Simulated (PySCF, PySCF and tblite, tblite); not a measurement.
# C7H14O: conformers and averaged spectra, part 4 of 4

PySCF and tblite. Atoms count from 0. Earlier steps stand in the parts before.

## 18. Shieldings, conformer 2, coordinates scaled (wrong unit or factor): mPW1PW91/pcSseg-1 in tetrahydrofuran

Job settings and geometry (Å):

```
{"job": {"xc": "mPW1PW91", "basis": "pcSseg-1", "solvent": "tetrahydrofuran", "scf": {"max_cycle": 89}, "kind": "nmr", "pop": false}, "charge": 0, "multiplicity": 1}
C     -2.635957    -0.019539    -0.061463
C     -1.606645     0.641800     0.555979
C     -0.373558     0.357393     0.013795
C      0.056449    -0.922778     0.294042
C      1.323892    -1.113385    -0.203130
C      2.153028    -0.134534     0.288421
C      1.607335     1.096878     0.007760
O      0.441312     1.219188     0.486073
H     -2.559830    -0.987123     0.061492
H     -3.491942     0.268637     0.314736
H     -2.641065     0.171939    -1.021608
H     -1.587555     0.421636     1.512718
H     -1.742175     1.611453     0.477977
H     -0.415956     0.468895    -0.974451
H      0.064373    -1.043942     1.269313
H     -0.563552    -1.574088    -0.098277
H      1.301385    -1.060595    -1.185584
H      1.657328    -2.003534     0.045648
H      3.047707    -0.198285    -0.110629
H      2.235944    -0.232148     1.262479
H      2.137359     1.819659     0.411924
H      1.582754     1.229919    -0.975679
```

What it wrote:

```text
final grid: 164872 points
cycle   1  E = -349.8498188482  dE =  3.721e+00  |g| = 8.157e-01  |ddm| = 4.577e+00
cycle   2  E = -349.8251768962  dE =  2.464e-02  |g| = 9.011e-01  |ddm| = 1.822e+00
cycle   3  E = -349.9962679355  dE = -1.711e-01  |g| = 9.761e-02  |ddm| = 1.135e+00
cycle   4  E = -349.9977610931  dE = -1.493e-03  |g| = 3.113e-02  |ddm| = 1.137e-01
cycle   5  E = -349.9979420600  dE = -1.810e-04  |g| = 7.374e-03  |ddm| = 3.474e-02
cycle   6  E = -349.9979510111  dE = -8.951e-06  |g| = 1.924e-03  |ddm| = 7.194e-03
cycle   7  E = -349.9979517173  dE = -7.062e-07  |g| = 2.741e-04  |ddm| = 1.623e-03
cycle   8  E = -349.9979517336  dE = -1.635e-08  |g| = 4.415e-05  |ddm| = 2.968e-04
cycle   9  E = -349.9979517340  dE = -3.905e-10  |g| = 1.743e-05  |ddm| = 6.042e-05
converged SCF energy = -349.9979517340

GIAO shielding tensors (ppm)
atom      isotropic    diamagn.    paramagn.     s11        s22        s33       span
  0 C      198.488     247.475     -48.987    189.199    197.038    209.226     20.027
  1 C      175.260     246.778     -71.518    161.090    167.498    197.191     36.102
  2 C      133.211     248.577    -115.366    106.748    129.974    162.910     56.163
  3 C      176.755     253.853     -77.098    156.746    176.846    196.675     39.929
  4 C      184.778     249.574     -64.796    178.045    178.989    197.299     19.254
  5 C      181.465     253.241     -71.777    170.895    177.495    196.004     25.109
  6 C      142.411     245.319    -102.907    119.564    131.862    175.808     56.245
  7 O      310.075     401.743     -91.669    264.128    305.346    360.751     96.623
  8 H       34.821      34.021       0.800     28.742     34.688     41.033     12.291
  9 H       34.626      31.486       3.140     28.901     31.228     43.748     14.848
 10 H       35.087      33.785       1.302     29.697     32.820     42.743     13.046
 11 H       34.569      35.372      -0.803     29.967     34.041     39.700      9.734
 12 H       34.035      35.141      -1.106     28.081     33.919     40.105     12.024
 13 H       32.766      37.694      -4.928     29.431     31.713     37.154      7.723
 14 H       35.225      37.181      -1.956     29.908     34.688     41.078     11.170
 15 H       33.748      36.934      -3.186     27.098     34.365     39.781     12.683
 16 H       34.445      35.325      -0.880     29.948     31.841     41.546     11.599
 17 H       33.642      33.740      -0.098     27.374     31.086     42.466     15.091
 18 H       34.309      33.231       1.078     29.033     31.047     42.847     13.814
 19 H       34.397      34.903      -0.506     30.255     31.284     41.652     11.397
 20 H       30.765      32.485      -1.719     24.381     30.315     37.599     13.218
 21 H       31.736      33.886      -2.150     25.319     31.208     38.682     13.363
```

It took 36 s on 1 thread of Arm Neoverse V1, shared host; peak memory 1.2 GiB.

This run: HOMO -6.88 eV, LUMO 2.17 eV; dipole 1.39 D.

The input is unsound on purpose (coordinates scaled (wrong unit or factor)), so these values are not to be used.

## 19. Single-point energy, conformer 2, coordinates scaled (wrong unit or factor): B3LYP/def2-SVP in tetrahydrofuran

Changed since step 18:

```diff
@@ -1,2 +1,2 @@
-{"job": {"xc": "mPW1PW91", "basis": "pcSseg-1", "solvent": "tetrahydrofuran", "scf": {"max_cycle": 89}, "kind": "nmr", "pop": false}, "charge": 0, "multiplicity": 1}
+{"job": {"xc": "B3LYP", "basis": "def2-SVP", "solvent": "tetrahydrofuran", "scf": {"max_cycle": 89}, "kind": "sp"}, "charge": 0, "multiplicity": 1}
 C     -2.635957    -0.019539    -0.061463
```

What it wrote:

```text
final grid: 164872 points
cycle   1  E = -349.6608831644  dE =  3.505e+00  |g| = 8.396e-01  |ddm| = 6.242e+00
cycle   2  E = -349.6035600940  dE =  5.732e-02  |g| = 1.009e+00  |ddm| = 3.319e+00
cycle   3  E = -349.8312438990  dE = -2.277e-01  |g| = 1.002e-01  |ddm| = 2.136e+00
cycle   4  E = -349.8329168489  dE = -1.673e-03  |g| = 3.490e-02  |ddm| = 1.924e-01
cycle   5  E = -349.8331514202  dE = -2.346e-04  |g| = 8.516e-03  |ddm| = 6.016e-02
cycle   6  E = -349.8331642717  dE = -1.285e-05  |g| = 2.191e-03  |ddm| = 1.424e-02
cycle   7  E = -349.8331652466  dE = -9.749e-07  |g| = 3.012e-04  |ddm| = 2.713e-03
cycle   8  E = -349.8331652670  dE = -2.036e-08  |g| = 5.331e-05  |ddm| = 4.767e-04
cycle   9  E = -349.8331652676  dE = -5.940e-10  |g| = 2.057e-05  |ddm| = 1.029e-04
converged SCF energy = -349.8331652676
```

Run time: 15 s. Hardware: 1 thread of Arm Neoverse V1, shared host; peak memory 0.98 GiB.

This run: HOMO -6.51 eV, LUMO 2.13 eV; dipole 1.27 D.

The input is unsound on purpose (coordinates scaled (wrong unit or factor)), so these values are not to be used.

## 20. Shieldings, conformer 3, coordinates scaled (wrong unit or factor): mPW1PW91/pcSseg-1 in tetrahydrofuran

Job settings and geometry (Å):

```
{"job": {"xc": "mPW1PW91", "basis": "pcSseg-1", "solvent": "tetrahydrofuran", "scf": {"max_cycle": 89}, "kind": "nmr", "pop": false}, "charge": 0, "multiplicity": 1}
C      2.332462     0.414087    -0.363154
C      1.738537    -0.516914     0.450498
C      0.362391    -0.438511     0.457886
C     -0.209875    -0.671322    -0.775667
C     -1.576487    -0.560284    -0.676636
C     -1.885990     0.671887    -0.152714
C     -1.212156     0.840610     1.035399
O      0.039146     0.714541     0.896344
H      1.980595     1.301944    -0.154270
H      3.300376     0.416577    -0.217845
H      2.165815     0.219162    -1.307232
H      2.045596    -0.373642     1.372439
H      1.998601    -1.424273     0.177289
H      0.015056    -1.125073     1.091163
H      0.120964    -0.003696    -1.414211
H      0.045463    -1.565309    -1.091690
H     -1.922621    -1.265520    -0.083859
H     -1.993995    -0.672910    -1.558947
H     -2.851774     0.755699     0.002242
H     -1.607219     1.374347    -0.780516
H     -1.349966     1.745580     1.394310
H     -1.544289     0.180467     1.698408
```

What it wrote:

```text
final grid: 164872 points
cycle   1  E = -349.8475012797  dE =  3.731e+00  |g| = 8.199e-01  |ddm| = 4.575e+00
cycle   2  E = -349.8133038663  dE =  3.420e-02  |g| = 9.294e-01  |ddm| = 1.810e+00
cycle   3  E = -349.9951393279  dE = -1.818e-01  |g| = 1.034e-01  |ddm| = 1.157e+00
cycle   4  E = -349.9968496040  dE = -1.710e-03  |g| = 3.127e-02  |ddm| = 1.210e-01
cycle   5  E = -349.9970280232  dE = -1.784e-04  |g| = 8.065e-03  |ddm| = 3.422e-02
cycle   6  E = -349.9970387448  dE = -1.072e-05  |g| = 1.836e-03  |ddm| = 7.409e-03
cycle   7  E = -349.9970393845  dE = -6.397e-07  |g| = 2.987e-04  |ddm| = 1.546e-03
cycle   8  E = -349.9970394038  dE = -1.928e-08  |g| = 4.442e-05  |ddm| = 3.228e-04
cycle   9  E = -349.9970394042  dE = -3.885e-10  |g| = 1.666e-05  |ddm| = 6.236e-05
converged SCF energy = -349.9970394042

GIAO shielding tensors (ppm)
atom      isotropic    diamagn.    paramagn.     s11        s22        s33       span
  0 C      202.557     248.185     -45.628    196.535    203.000    208.136     11.601
  1 C      179.639     247.659     -68.020    162.254    180.583    196.080     33.826
  2 C      137.481     250.217    -112.736    116.473    135.005    160.965     44.491
  3 C      180.124     252.895     -72.772    167.990    180.139    192.242     24.252
  4 C      184.318     250.015     -65.697    178.297    179.157    195.499     17.202
  5 C      182.323     252.692     -70.370    171.605    177.059    198.303     26.698
  6 C      142.234     244.822    -102.589    118.331    131.798    176.572     58.241
  7 O      321.472     402.475     -81.003    254.899    336.893    372.624    117.725
  8 H       34.644      34.760      -0.116     27.978     35.478     40.477     12.499
  9 H       35.043      32.018       3.025     29.081     31.673     44.375     15.294
 10 H       34.967      34.207       0.760     28.833     34.274     41.795     12.962
 11 H       34.002      34.552      -0.550     27.689     32.777     41.539     13.850
 12 H       34.277      34.297      -0.020     29.067     32.288     41.476     12.409
 13 H       32.128      37.221      -5.093     28.879     30.458     37.046      8.167
 14 H       34.472      36.992      -2.520     28.638     35.007     39.771     11.133
 15 H       34.522      36.300      -1.778     27.896     33.695     41.976     14.080
 16 H       34.351      35.092      -0.740     30.031     31.425     41.598     11.567
 17 H       33.621      33.802      -0.181     27.544     30.850     42.470     14.926
 18 H       34.361      33.045       1.315     29.105     31.031     42.947     13.842
 19 H       34.466      35.164      -0.698     30.634     31.248     41.516     10.882
 20 H       30.675      32.783      -2.107     24.243     30.215     37.568     13.325
 21 H       31.663      33.543      -1.881     25.082     31.037     38.869     13.787
```

Wall time 36 s (1 thread of Arm Neoverse V1, shared host); peak memory 1.2 GiB.

This run: HOMO -6.87 eV, LUMO 2.12 eV; dipole 1.44 D.

The input is unsound on purpose (coordinates scaled (wrong unit or factor)), so these values are not to be used.

## 21. Single-point energy, conformer 3, coordinates scaled (wrong unit or factor): B3LYP/def2-SVP in tetrahydrofuran

Changed since step 20:

```diff
@@ -1,2 +1,2 @@
-{"job": {"xc": "mPW1PW91", "basis": "pcSseg-1", "solvent": "tetrahydrofuran", "scf": {"max_cycle": 89}, "kind": "nmr", "pop": false}, "charge": 0, "multiplicity": 1}
+{"job": {"xc": "B3LYP", "basis": "def2-SVP", "solvent": "tetrahydrofuran", "scf": {"max_cycle": 89}, "kind": "sp"}, "charge": 0, "multiplicity": 1}
 C      2.332462     0.414087    -0.363154
```

What it wrote:

```text
final grid: 164872 points
cycle   1  E = -349.6587949794  dE =  3.515e+00  |g| = 8.429e-01  |ddm| = 6.236e+00
cycle   2  E = -349.5891514424  dE =  6.964e-02  |g| = 1.039e+00  |ddm| = 2.975e+00
cycle   3  E = -349.8300292132  dE = -2.409e-01  |g| = 1.069e-01  |ddm| = 1.873e+00
cycle   4  E = -349.8319819552  dE = -1.953e-03  |g| = 3.519e-02  |ddm| = 1.948e-01
cycle   5  E = -349.8322145930  dE = -2.326e-04  |g| = 9.387e-03  |ddm| = 5.371e-02
cycle   6  E = -349.8322302953  dE = -1.570e-05  |g| = 2.109e-03  |ddm| = 1.374e-02
cycle   7  E = -349.8322311948  dE = -8.995e-07  |g| = 3.269e-04  |ddm| = 2.604e-03
cycle   8  E = -349.8322312187  dE = -2.384e-08  |g| = 5.234e-05  |ddm| = 5.274e-04
cycle   9  E = -349.8322312192  dE = -5.597e-10  |g| = 1.996e-05  |ddm| = 1.063e-04
converged SCF energy = -349.8322312192
```

Run time: 16 s. Hardware: 1 thread of Arm Neoverse V1, shared host; peak memory 0.97 GiB.

Key values: HOMO -6.51 eV, LUMO 2.06 eV; dipole 1.31 D.

The input is unsound on purpose (coordinates scaled (wrong unit or factor)), so these values are not to be used.

## 22. Averages: properties at mPW1PW91/pcSseg-1 in tetrahydrofuran (faulty)

Job settings and geometry (Å):

```
{"job": {"study": "conf", "smiles": "CC[C@@H]1CCCCO1", "search": {"seed": 7501, "n_embed": 90, "ff_keep": 18, "window": 3.0, "nmax": 5, "temps": [150, 200, 250, 298.15, 400], "t_ref": 298.15, "order": 0.001}, "level": {"nmr": {"xc": "mPW1PW91", "basis": "pcSseg-1", "solvent": "tetrahydrofuran", "scf": {"max_cycle": 89}}, "sp": {"xc": "B3LYP", "basis": "def2-SVP", "solvent": "tetrahydrofuran", "scf": {"max_cycle": 89}}, "alter": {"scale": 0.9}, "change": "coordinates scaled (wrong unit or factor)", "top": 3}, "kind": "conf"}, "charge": 0, "multiplicity": 1}
C      2.583955     0.634820    -0.130510
C      1.724602    -0.412715    -0.339751
C      0.429670    -0.087566    -0.007370
C     -0.406843    -1.183587    -0.071032
C     -1.700199    -0.804857     0.199450
C     -2.057229     0.213447    -0.651121
C     -1.130053     1.225752    -0.554466
O      0.040985     0.821801    -0.812564
H      2.280673     1.414372    -0.636711
H      2.614479     0.871261     0.819380
H      3.488103     0.399864    -0.422154
H      2.002306    -1.189550     0.193953
H      1.740725    -0.665310    -1.288368
H      0.407053     0.274931     0.919269
H     -0.357694    -1.562885    -0.976324
H     -0.105392    -1.864157     0.569248
H     -1.762030    -0.490777     1.130019
H     -2.308804    -1.569238     0.096021
H     -2.948807     0.559653    -0.429854
H     -2.070311    -0.119348    -1.575397
H     -1.315192     1.938212    -1.206344
H     -1.159365     1.613324     0.358948
```

What it wrote:

```text
conformer  sym    E(xTB)   E(DFT)   G(298.15 K)  weight  dipole/D
    1     C1      0.000    0.000    0.000   0.6435    1.340
    2     C1      0.235    0.589    0.602   0.2328    1.266
    3     C1      0.715    0.801    0.977   0.1236    1.314

mean shielding (ppm) by class
class atoms           150 K      200 K      250 K   298.15 K      400 K
  0 C  0            197.271    197.548    197.778    197.954    198.216
  1 C  1            175.864    175.963    176.058    176.135    176.259
  2 C  2            134.722    134.724    134.742    134.764    134.809
  3 C  3            173.113    173.616    174.018    174.317    174.751
  4 C  4            184.283    184.317    184.342    184.359    184.381
  5 C  5            181.561    181.583    181.603    181.619    181.646
  6 C  6            142.466    142.454    142.444    142.436    142.424
  7 O  7            315.998    315.806    315.702    315.651    315.615
  8 H  8,9,10        34.743     34.755     34.765     34.771     34.781
  9 H  11            34.289     34.297     34.301     34.303     34.303
 10 H  12            34.498     34.459      34.43     34.409      34.38
 11 H  13            32.836     32.805     32.779     32.758     32.727
 12 H  14            34.804      34.82     34.829     34.834     34.839
 13 H  15            34.117     34.107     34.103     34.101     34.102
 14 H  16            34.364     34.369     34.373     34.375     34.378
 15 H  17            33.713     33.705     33.698     33.694     33.687
 16 H  18             34.31     34.312     34.314     34.315     34.317
 17 H  19             34.42      34.42      34.42     34.421     34.422
 18 H  20            30.705     30.708      30.71     30.711     30.712
 19 H  21            31.788      31.78     31.774     31.769     31.761
```

It took 2.6 min on 1 thread of Arm Neoverse V1, shared host. This counts the runs that the step sums up.

These numbers rest on a deliberate fault (coordinates scaled (wrong unit or factor)) and serve as a test alone.

Against the first level, at 298 K (shieldings, ppm; largest changes first):

```csv
atoms,mPW1PW91/pcSseg-1 in tetrahydrofuran,mPW1PW91/pcSseg-1 in tetrahydrofuran (faulty),change
O7,269.4,315.7,+46.2
C2,103.7,134.8,+31.1
C6,114.2,142.4,+28.2
C4,158.6,184.4,+25.7
C5,155.9,181.6,+25.7
C1,152.3,176.1,+23.9
C0,174.1,198.0,+23.8
C3,150.9,174.3,+23.4
H14,30.54,34.83,+4.30
H19,30.24,34.42,+4.18
```

Weights: from B3LYP/def2-SVP in tetrahydrofuran energies 1: 61 %, 2: 23 %, 3: 14 %, 4: 1 %, 5: 0 %; from B3LYP/def2-SVP in tetrahydrofuran energies 1: 64 %, 2: 23 %, 3: 12 % (with a dispersion term where the level has one and the same thermal terms, so they don't follow from the SCF energies alone). Times: 4.3 min and 2.6 min.

## 23. Summary of results

What follows sums up all 4 parts.

| quantity | value |
| --- | --- |
| conformers | 5; the first in weight is no. 1 (C1), 61 % at 298 K |
| root-mean-square dipole | 1.62 D |
| averaged 13C shifts (mPW1PW91/pcSseg-1 in tetrahydrofuran) | 83.2, 72.6, 36.0, 34.6, 30.9, 28.2, 12.7 ppm |
| averaged 1H shifts (mPW1PW91/pcSseg-1 in tetrahydrofuran) | 4.19, 3.62, 3.13, 1.86, 1.51, 1.49, 1.46, 1.44, 1.41, 1.39, 1.21, 1.02 ppm |

What this shows: At 298 K conformer 1 holds 61 % of the ensemble (83 % at 150 K, 54 % at 400 K). Among conformers over 5 %, C3 differs by 5.3 ppm, while the average moves by 1.2 ppm from 150 to 400 K. The level with a deliberate fault (coordinates scaled (wrong unit or factor)) differs from the sound values by up to 46.2 ppm.
